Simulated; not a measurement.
# K3BrCl2: a trial structure relaxed, part 4 of 4

Aim: relax K3BrCl2 from this start, MAX phase (312) type (P6_3/mmc, No. 194), and see where it ends.

DFT PBE, scalar-relativistic, plane waves, PAW. Earlier steps stand in the parts before.

## (5) Changed: mp_grid.grid [8, 8, 1]

File input.yaml:

```yaml
crystal:
  lattice:
    - [4.5558123652, 0.0, 0.0]
    - [-2.2779061826, 3.9454492432, 0.0]
    - [0.0, 0.0, 22.8244606568]
  atoms:
    - { symbol: K, position: [0.0, 0.0, 0.5] }
    - { symbol: K, position: [0.0, 0.0, 0.0] }
    - { symbol: K, position: [0.3333333333, 0.6666666667, 0.3397746257] }
    - { symbol: K, position: [0.6666666667, 0.3333333333, 0.8397746257] }
    - { symbol: K, position: [0.6666666667, 0.3333333333, 0.6602253743] }
    - { symbol: K, position: [0.3333333333, 0.6666666667, 0.1602253743] }
    - { symbol: Br, position: [0.0, 0.0, 0.25] }
    - { symbol: Br, position: [0.0, 0.0, 0.75] }
    - { symbol: Cl, position: [0.3333333333, 0.6666666667, 0.9199879061] }
    - { symbol: Cl, position: [0.6666666667, 0.3333333333, 0.4199879061] }
    - { symbol: Cl, position: [0.6666666667, 0.3333333333, 0.0800120939] }
    - { symbol: Cl, position: [0.3333333333, 0.6666666667, 0.5800120939] }
basis:
  ecutwfc: 420
kpoints:
  mp_grid: { grid: [8, 8, 1] }
hamiltonian:
  xc: pbe
scf:
  occupations: { method: gaussian, width: 0.02 }
output:
  forces: true
  eigenvalues: true
  stress: true
```

Launch:

```sh
> dft run input.yaml --threads 1 --pin off --max-ram 2560MiB --backend cpu --events-out ev --progress --plain --runs-dir out
```

The log of the run (excerpt; [...] marks lines left out):

```text
Warning: RAYON_NUM_THREADS=1 ignored (pool sized by the plan → 1); use --threads N
[...]
Pseudopotentials: kind: paw
Pseudopotential: K, paw, valence charge 9, recommended cutoff 420 eV (normal), K.paw
Pseudopotential: Br, paw, valence charge 7, recommended cutoff 420 eV (normal), Br.paw
Pseudopotential: Cl, paw, valence charge 7, recommended cutoff 420 eV (normal), Cl.paw
Functional definition: PBE
[...]
Crystal: 12 atoms, lattice volume = 410.263 Å³
[...]
  atom   5  K     -0.00000000     0.00000000    -0.00135035
  atom   6  K      0.00000000    -0.00000000    -0.00135035
  atom   7  Br     0.00000000     0.00000000     0.00000000
  atom   8  Br     0.00000000    -0.00000000     0.00000000
[...]
--- Stress (GPa, compression-positive) ---
       -0.001295       0.000000       0.000000
        0.000000      -0.001295       0.000000
        0.000000       0.000000      -0.002846
  P = ⅓ Tr σ = -0.0018 GPa (-0.018 kbar)
--- Band table (eV; the first three rows and the last of 10) ---
[...]
```

It took 12 s on 1 thread of Arm Neoverse V2, shared host; peak memory 0.62 GiB.

```tsv
run	ending	energy change	pressure (GPa)	gap (eV)	force (eV/Å)	cycles	time
step 4	converged	0	0.0	4.38	0.00	-	44 s
variant	converged	0.0 meV/atom	0.0	4.38	0.00	6	12 s
```

Changing the k-point mesh leaves the energy as it was (0.0 meV/atom).

## (6) Results

The summary covers parts 1 to 4. Changes of volume or cell count from the first structure of part 1.

Formation energies count from the elements, computed with the same settings in runs not shown here.

```
                          quantity                                                                        value
                              cell  a = 4.556 Å, b = 4.556 Å, c = 22.824 Å, α = 90.00°, β = 90.00°, γ = 120.00°
                       space group                                                           P6_3/mmc (No. 194)
                            volume                                                                34.19 Å³/atom
                   gap on the mesh                                                                      4.38 eV
formation energy from the elements                                                               -1.913 eV/atom
```

What this shows: The space group stayed P6_3/mmc, and from the first guess the volume went from 32.50 to 34.19 Å³/atom. With -1.91 eV/atom it lies under the elements, which doesn't yet make it stable against other compounds of them.

These are semilocal Kohn-Sham gaps, which aren't the measured quantity. Such gaps usually fall short of the measured ones.
